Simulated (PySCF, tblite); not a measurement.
# C2H11OPSeSi2: geometry, infrared bands and NMR shifts

What infrared bands and NMR shifts should C2H11OPSeSi2 (`CCO[Si@H](P)[Se][SiH3]`) show?

The runs use tblite 0.8.0 and PySCF 2.14.0, with density-fitted response routines of our own; the level of theory stands in each step. All values are computed, except where a source is named. Atoms are numbered from 0 throughout.

## 1. Starting geometry

18 atoms, charge 0, multiplicity 1; geometry from: force field or distance geometry start.

Bonds of the start (Å): C0–C1 1.51, C1–O2 1.43, O2–Si3 1.73, Si3–P4 2.22, Si3–Se5 2.28, Se5–Si6 2.29, C0–H7 1.11, C0–H8 1.11, C0–H9 1.12, C1–H10 1.12, C1–H11 1.10, Si3–H12 1.47, P4–H13 1.45, P4–H14 1.45, Si6–H15 1.48, Si6–H16 1.47, Si6–H17 1.48.

## 2. Optimising the geometry with GFN2-xTB

Job settings and geometry (Å):

```
{"job": {"kind": "relax", "xc": "GFN2-xTB", "basis": "xTB"}, "charge": 0, "multiplicity": 1}
C     -2.157700     1.578000     0.430000
C     -1.577500     0.393800    -0.314100
O     -0.564000    -0.195400     0.501500
Si     0.130100    -1.517000    -0.364400
P      1.346400    -2.726700     1.049200
Se     1.434300    -0.779400    -2.080200
Si     2.482500     0.756000    -0.747500
H     -2.605800     1.255200     1.397400
H     -1.370200     2.330300     0.635900
H     -2.962200     2.048700    -0.186300
H     -2.397100    -0.338400    -0.506300
H     -1.155200     0.756200    -1.265900
H     -0.931900    -2.386800    -0.893700
H      1.921600    -1.565200     1.700100
H      0.264000    -2.863200     2.003700
H      1.482100     1.645900    -0.120800
H      3.407700     1.556600    -1.556200
H      3.243800     0.057700     0.305900
```

Command:

```
$ OMP_NUM_THREADS=1 python probes_run.py task.json out
```

This one command runs all jobs of the session in turn.

Standard output:

```text
step      E/eV     max force
  0    -631.07950    2.737
  1    -631.29636    1.618
  2    -631.39181    1.086
  3    -631.41085    0.403
  4    -631.42691    0.354
  5    -631.44110    0.440
  6    -631.45592    0.386
  7    -631.46622    0.252
  8    -631.47297    0.201
  9    -631.47938    0.276
 10    -631.48686    0.283
 11    -631.49527    0.254
 12    -631.50478    0.266
 13    -631.51489    0.294
 14    -631.52459    0.260
 15    -631.53242    0.213
 16    -631.53758    0.177
 17    -631.54152    0.184
 18    -631.54581    0.199
 19    -631.55055    0.246
 20    -631.55533    0.194
 21    -631.55933    0.133
 22    -631.56237    0.146
 23    -631.56484    0.133
 24    -631.56716    0.152
 25    -631.56973    0.133
 26    -631.57267    0.166
 27    -631.57556    0.161
 28    -631.57800    0.115
 29    -631.58000    0.111
 30    -631.58160    0.092
 31    -631.58286    0.070
 32    -631.58394    0.071
 33    -631.58510    0.096
 34    -631.58661    0.123
 35    -631.58844    0.133
 36    -631.59021    0.117
 37    -631.59164    0.085
 38    -631.59274    0.080
 39    -631.59388    0.094
 40    -631.59538    0.099
 41    -631.59712    0.128
 42    -631.59886    0.131
 43    -631.60039    0.096
 44    -631.60155    0.096
 45    -631.60229    0.076
 46    -631.60294    0.071
 47    -631.60360    0.057
 48    -631.60415    0.065
 49    -631.60455    0.058
 50    -631.60491    0.048
 51    -631.60536    0.053
 52    -631.60585    0.056
 53    -631.60626    0.058
 54    -631.60659    0.046
 55    -631.60694    0.048
 56    -631.60740    0.055
 57    -631.60789    0.046
 58    -631.60827    0.047
 59    -631.60851    0.034
 60    -631.60871    0.041
 61    -631.60891    0.041
 62    -631.60910    0.029
 63    -631.60925    0.029
 64    -631.60939    0.032
 65    -631.60957    0.031
 66    -631.60976    0.029
 67    -631.60988    0.023
 68    -631.60995    0.025
 69    -631.61006    0.026
 70    -631.61028    0.047
 71    -631.61071    0.071
 72    -631.61140    0.081
 73    -631.61214    0.061
 74    -631.61281    0.068
 75    -631.61336    0.049
 76    -631.61373    0.052
 77    -631.61409    0.055
 78    -631.61453    0.048
 79    -631.61518    0.057
 80    -631.61570    0.062
 81    -631.61683    0.085
 82    -631.61751    0.087
 83    -631.61809    0.064
 84    -631.61846    0.027
 85    -631.61858    0.027
 86    -631.61880    0.029
 87    -631.61898    0.028
 88    -631.61920    0.028
 89    -631.61937    0.026
 90    -631.61951    0.030
 91    -631.61964    0.029
 92    -631.61978    0.023
 93    -631.61993    0.024
 94    -631.62006    0.023
 95    -631.62018    0.023
 96    -631.62032    0.030
 97    -631.62052    0.036
 98    -631.62079    0.047
 99    -631.62115    0.067
100    -631.62158    0.061
101    -631.62200    0.078
102    -631.62234    0.073
103    -631.62291    0.045
104    -631.62347    0.060
105    -631.62384    0.059
106    -631.62437    0.054
107    -631.62489    0.046
108    -631.62531    0.057
109    -631.62560    0.042
110    -631.62588    0.041
111    -631.62646    0.087
112    -631.62692    0.088
113    -631.62759    0.075
114    -631.62798    0.058
115    -631.62823    0.048
116    -631.62847    0.030
117    -631.62872    0.070
118    -631.62911    0.033
119    -631.62945    0.029
120    -631.62974    0.035
121    -631.62994    0.044
122    -631.63032    0.072
123    -631.63076    0.051
124    -631.63126    0.097
125    -631.63193    0.059
126    -631.63257    0.075
127    -631.63338    0.106
128    -631.63431    0.076
129    -631.63287    0.373
130    -631.63535    0.071
131    -631.63583    0.063
132    -631.63575    0.297
133    -631.63723    0.074
134    -631.63786    0.080
135    -631.63155    0.541
136    -631.63920    0.057
137    -631.64004    0.052
138    -631.63428    0.563
139    -631.64156    0.052
140    -631.64265    0.060
141    -631.63399    0.676
142    -631.64437    0.066
143    -631.64559    0.069
144    -631.63861    0.694
145    -631.64794    0.078
146    -631.64937    0.101
147    -631.64308    0.701
148    -631.65225    0.117
149    -631.65372    0.133
150    -631.65232    0.567
151    -631.65729    0.136
152    -631.65867    0.142
153    -631.65951    0.473
154    -631.66330    0.127
155    -631.66514    0.107
156    -631.66661    0.530
157    -631.67222    0.064
158    -631.67508    0.064
159    -631.66879    0.662
160    -631.67918    0.060
161    -631.68086    0.067
162    -631.68083    0.435
163    -631.68453    0.113
164    -631.68599    0.115
165    -631.69266    0.345
166    -631.69581    0.126
167    -631.69856    0.091
168    -631.70465    0.325
169    -631.70802    0.081
170    -631.71050    0.080
171    -631.71277    0.294
172    -631.71499    0.099
173    -631.71623    0.066
174    -631.71808    0.129
175    -631.71943    0.088
176    -631.72056    0.044
177    -631.72086    0.060
178    -631.72110    0.038
179    -631.72131    0.033
180    -631.72170    0.031
181    -631.72181    0.026
182    -631.72203    0.026
183    -631.72218    0.023
184    -631.72235    0.029
185    -631.72252    0.029
186    -631.72275    0.030
187    -631.72303    0.030
188    -631.72334    0.031
189    -631.72365    0.031
190    -631.72392    0.051
191    -631.72408    0.038
192    -631.72428    0.023
193    -631.72444    0.021
194    -631.72454    0.020
195    -631.72460    0.015
196    -631.72465    0.011
197    -631.72469    0.012
198    -631.72473    0.011
199    -631.72476    0.012
200    -631.72478    0.011
201    -631.72480    0.010
202    -631.72484    0.013
203    -631.72489    0.013
204    -631.72495    0.014
205    -631.72500    0.019
206    -631.72505    0.020
207    -631.72511    0.019
208    -631.72520    0.021
209    -631.72528    0.018
210    -631.72535    0.018
211    -631.72541    0.019
212    -631.72545    0.014
213    -631.72549    0.011
214    -631.72551    0.006
```

Step by step: (not every step is listed)

```csv
step,energy from step 0 (eV),largest force (eV/Å)
0,0.0000,2.7366
1,-0.2169,1.6176
2,-0.3123,1.0856
3,-0.3313,0.4032
4,-0.3474,0.3542
5,-0.3616,0.4403
6,-0.3764,0.3860
7,-0.3867,0.2523
8,-0.3935,0.2011
28,-0.4985,0.1151
48,-0.5246,0.0646
68,-0.5304,0.0248
88,-0.5397,0.0277
108,-0.5458,0.0567
128,-0.5548,0.0762
148,-0.5727,0.1174
168,-0.6251,0.3251
188,-0.6438,0.0306
208,-0.6457,0.0212
209,-0.6458,0.0181
210,-0.6458,0.0176
211,-0.6459,0.0192
212,-0.6459,0.0145
213,-0.6460,0.0112
214,-0.6460,0.0062
```

Close pairs (by a distance rule), those that changed most:

```csv
bond,before (Å),after (Å),change (Å)
O2–Si3,1.726,1.610,-0.116
P4–H13,1.450,1.380,-0.070
P4–H14,1.450,1.382,-0.068
C0–H9,1.117,1.086,-0.031
Si3–Se5,2.278,2.308,+0.030
C0–H7,1.114,1.087,-0.027
C1–O2,1.428,1.405,-0.024
C0–H8,1.108,1.087,-0.021
```

The final coordinates are the input of the step that follows.

## 3. Vibrational analysis with GFN2-xTB

Job settings and geometry (Å):

```
{"job": {"kind": "ir", "xc": "GFN2-xTB", "basis": "xTB"}, "charge": 0, "multiplicity": 1}
C     -2.100561     1.739236     0.338090
C     -1.963368     0.382867    -0.331851
O     -1.093160    -0.429622     0.413323
Si     0.017375    -1.456641    -0.137771
P      1.232387    -1.767840     1.709000
Se     1.164688    -0.492229    -1.892669
Si     2.747589     0.711215    -0.763131
H     -2.470133     1.616741     1.352917
H     -1.133051     2.233293     0.376274
H     -2.794180     2.358349    -0.223531
H     -2.933967    -0.121068    -0.389581
H     -1.572596     0.497009    -1.350793
H     -0.575935    -2.628613    -0.788305
H      0.344161    -2.677924     2.245477
H      2.005912    -2.761945     1.140200
H      2.071615     1.729720     0.035445
H      3.554152     1.293754    -1.825479
H      3.490312    -0.219985     0.080726
```

Standard output:

```text
mode    cm-1     km/mol
  1       7.8      2.52
  2      18.3      0.23
  3      43.0      2.16
  4      70.4      0.76
  5      94.8      1.78
  6      99.0      0.70
  7     107.3      1.61
  8     128.2      8.84
  9     190.0      9.45
 10     201.0      3.63
 11     285.1      3.22
 12     310.8     59.17
 13     353.8     33.16
 14     373.0     14.19
 15     511.4     16.88
 16     514.7     35.65
 17     534.0     25.77
 18     636.2    253.62
 19     672.1     98.16
 20     707.4    105.94
 21     715.2      3.45
 22     744.7    321.23
 23     749.4    406.57
 24     764.6    196.28
 25     789.7    125.34
 26     830.5      1.81
 27    1005.0     49.88
 28    1095.9     15.01
 29    1132.8    181.74
 30    1141.8     10.72
 31    1151.0     96.75
 32    1263.4      0.87
 33    1343.1      5.63
 34    1399.4     12.40
 35    1474.3      3.40
 36    1478.4      2.00
 37    1490.2      2.57
 38    2208.9    200.77
 39    2282.8    253.46
 40    2283.8    136.72
 41    2327.3     83.10
 42    2329.1    225.01
 43    2407.0    121.57
 44    2897.7     29.45
 45    2930.1     42.36
 46    3044.8     24.93
 47    3047.2     10.94
 48    3051.1     24.91
```

Which atoms move in the most intense modes:

```csv
cm⁻¹,km/mol,atoms
636,253.6,"H12 71 %, Si3 15 %"
745,321.2,"H16 49 %, H17 42 %"
749,406.6,"H16 47 %, H15 37 %"
765,196.3,"H15 50 %, H17 42 %"
1133,181.7,"C1 35 %, O2 31 %"
2209,200.8,H12 97 %
2283,253.5,"H17 48 %, H15 47 %"
2329,225.0,H16 96 %
```

## 4. Nuclear shieldings: PBE0/pcSseg-1

Same as in step 3 but for these lines:

```diff
@@ -1,2 +1,2 @@
-{"job": {"kind": "ir", "xc": "GFN2-xTB", "basis": "xTB"}, "charge": 0, "multiplicity": 1}
+{"job": {"kind": "nmr", "xc": "PBE0", "basis": "pcSseg-1"}, "charge": 0, "multiplicity": 1}
 C     -2.100561     1.739236     0.338090
```

Level: GIAO PBE0/pcSseg-1 NMR shielding, non-relativistic, gas phase.

Standard output:

```text
coarse grid: 69304 points
cycle   1  E = -3478.7810547202  dE = -4.522e-01  |g| = 9.334e-01  |ddm| = 3.891e+00
cycle   2  E = -3478.6446428218  dE =  1.364e-01  |g| = 1.148e+00  |ddm| = 1.659e+00
cycle   3  E = -3478.8674051031  dE = -2.228e-01  |g| = 2.763e-01  |ddm| = 1.320e+00
cycle   4  E = -3478.8804685526  dE = -1.306e-02  |g| = 4.723e-02  |ddm| = 2.472e-01
cycle   5  E = -3478.8809365924  dE = -4.680e-04  |g| = 1.986e-02  |ddm| = 6.486e-02
cycle   6  E = -3478.8810276460  dE = -9.105e-05  |g| = 3.295e-03  |ddm| = 2.194e-02
cycle   7  E = -3478.8810291743  dE = -1.528e-06  |g| = 9.859e-04  |ddm| = 4.299e-03
final grid: 141568 points
cycle   8  E = -3478.8810261983  dE =  5.958e-08  |g| = 1.233e-03  |ddm| = 3.094e-03
cycle   9  E = -3478.8810259518  dE =  2.465e-07  |g| = 1.574e-03  |ddm| = 3.409e-03
cycle  10  E = -3478.8810266281  dE = -6.764e-07  |g| = 9.016e-05  |ddm| = 1.913e-03
cycle  11  E = -3478.8810266298  dE = -1.638e-09  |g| = 1.986e-05  |ddm| = 9.385e-05
cycle  12  E = -3478.8810266299  dE = -8.458e-11  |g| = 5.753e-06  |ddm| = 2.158e-05
converged SCF energy = -3478.8810266299

GIAO shielding tensors (ppm)
atom      isotropic    diamagn.    paramagn.     s11        s22        s33       span
  0 C      166.502     247.291     -80.789    148.990    164.570    185.945     36.954
  1 C      124.797     244.207    -119.410     93.848    112.701    167.843     73.995
  2 O      272.942     402.894    -129.953    247.580    274.926    296.320     48.740
  3 Si     338.697     881.501    -542.804    270.838    337.356    407.897    137.059
  4 P      607.015     968.792    -361.777    537.510    618.958    664.576    127.066
  5 Se    2290.067    3006.652    -716.585   2012.430   2281.371   2576.399    563.968
  6 Si     416.009     880.211    -464.202    386.214    414.825    446.989     60.776
  7 H       30.181      29.231       0.950     26.333     28.130     36.081      9.748
  8 H       30.325      31.406      -1.081     25.770     30.808     34.396      8.625
  9 H       30.766      27.858       2.908     26.631     27.371     38.295     11.665
 10 H       27.879      29.025      -1.146     22.405     27.102     34.131     11.726
 11 H       27.265      31.703      -4.438     21.705     28.889     31.201      9.496
 12 H       25.312      29.692      -4.379     21.610     23.069     31.257      9.647
 13 H       30.174      30.229      -0.055     24.617     27.017     38.888     14.271
 14 H       30.793      30.228       0.565     24.987     28.589     38.804     13.817
 15 H       26.846      30.185      -3.339     22.174     25.501     32.861     10.687
 16 H       27.160      28.846      -1.686     22.767     24.534     34.178     11.410
 17 H       26.887      29.602      -2.714     21.914     26.278     32.470     10.556
```

Wall time 58 s (1 thread of Intel Xeon Platinum 8488C, shared host); peak memory 0.98 GiB.

Shifts follow as δ = σ(reference) − σ, with reference shieldings (ppm) from runs at the same level and on the same kind of geometry: ¹H TMS 31.72, ¹³C TMS 186.9, ²⁹Si TMS 349.2, ¹⁷O H2O 336.1, ³¹P H3PO4 318.4, ⁷⁷Se Me2Se 1758. The references are single molecules in the gas phase, so shifts against H2O, NH3, PH3, H3PO4 or CFCl3 are not on the usual liquid scales and can be off by tens of ppm. Atoms listed in one row are averaged.

```csv
atoms,environment,σ (ppm),δ (ppm)
C1,sp3 CH2 bonded to O,124.8,62.1
C0,methyl carbon,166.5,20.4
H12,"hydrogen on a silicon bonded to O, P, Se",25.31,6.40
"H15, H16, H17",hydrogen on a silicon bonded to Se,26.96,4.75
H11,hydrogen on an sp3 CH2 bonded to O,27.27,4.45
H10,hydrogen on an sp3 CH2 bonded to O,27.88,3.84
"H7, H8, H9",hydrogen on a methyl carbon,30.42,1.29
"H13, H14",hydrogen on a phosphorus bonded to Si,30.48,1.23
O2,"oxygen bonded to C, Si",272.9,63.1
Si3,"silicon bonded to O, P, Se, H",338.7,10.5
Si6,"silicon bonded to Se, 3 H",416.0,-66.9
P4,"phosphorus bonded to Si, 2 H",607.0,-288.6
Se5,selenium bonded to 2 Si,2290,-532
```

The run also stored atomic charges by several schemes (e):

```csv
atoms,Mulliken,IAO,Hirshfeld,ESP fit
C0,-0.28,-0.42,-0.12,-0.52
C1,0.02,-0.04,0.01,0.21
O2,-0.62,-0.65,-0.22,-0.20
Si3,0.81,0.84,0.32,0.17
P4,-0.24,-0.09,0.00,-0.32
Se5,-0.65,-0.37,-0.14,-0.25
Si6,0.50,0.49,0.27,0.20
```

Mayer bond orders: C0–C1 1.07, C1–O2 0.86, O2–Si3 1.01, Si3–P4 1.00, Si3–Se5 0.90, Se5–Si6 0.92.

## 5. Summary of results

| quantity | value |
| --- | --- |
| strongest single infrared mode (GFN2-xTB) | 749 cm⁻¹, 407 km/mol |
| zero-point energy (GFN2-xTB) | 76.1 kcal/mol |
| ¹³C shifts against TMS (PBE0/pcSseg-1) | 62.1, 20.4 ppm |
| ¹H shifts against TMS (PBE0/pcSseg-1, means over atoms taken as alike) | 6.40, 4.75, 4.45, 3.84, 1.29, 1.23 ppm |
| ¹⁷O shifts against H2O (PBE0/pcSseg-1) | 63.1 ppm |
| ²⁹Si shifts against TMS (PBE0/pcSseg-1) | 10.5, -66.9 ppm |
| ³¹P shifts against H3PO4 (PBE0/pcSseg-1) | -288.6 ppm |
| ⁷⁷Se shifts against Me2Se (PBE0/pcSseg-1) | -532 ppm |

In words: The optimisation took 214 steps and gained 0.646 eV; among the close pairs (by a distance rule), O2–Si3 changed most, from 1.726 to 1.610 Å. All 48 modes are real, so the xTB geometry is a minimum. The strongest single mode, at 749 cm⁻¹, moves mainly H16 and H15. GFN2-xTB is a fitted tight-binding method: band positions and strengths are rough. Its intensities can rank the bands wrongly. The most deshielded carbon is C1 (sp3 CH2 bonded to O), at 62.1 ppm: pulled downfield by the heteroatom. At PBE0/pcSseg-1: The largest span, 564 ppm, is at Se5, where the paramagnetic term is -717 ppm. Spin-orbit coupling is left out, which matters for shieldings and couplings at and beside the heavy atoms.
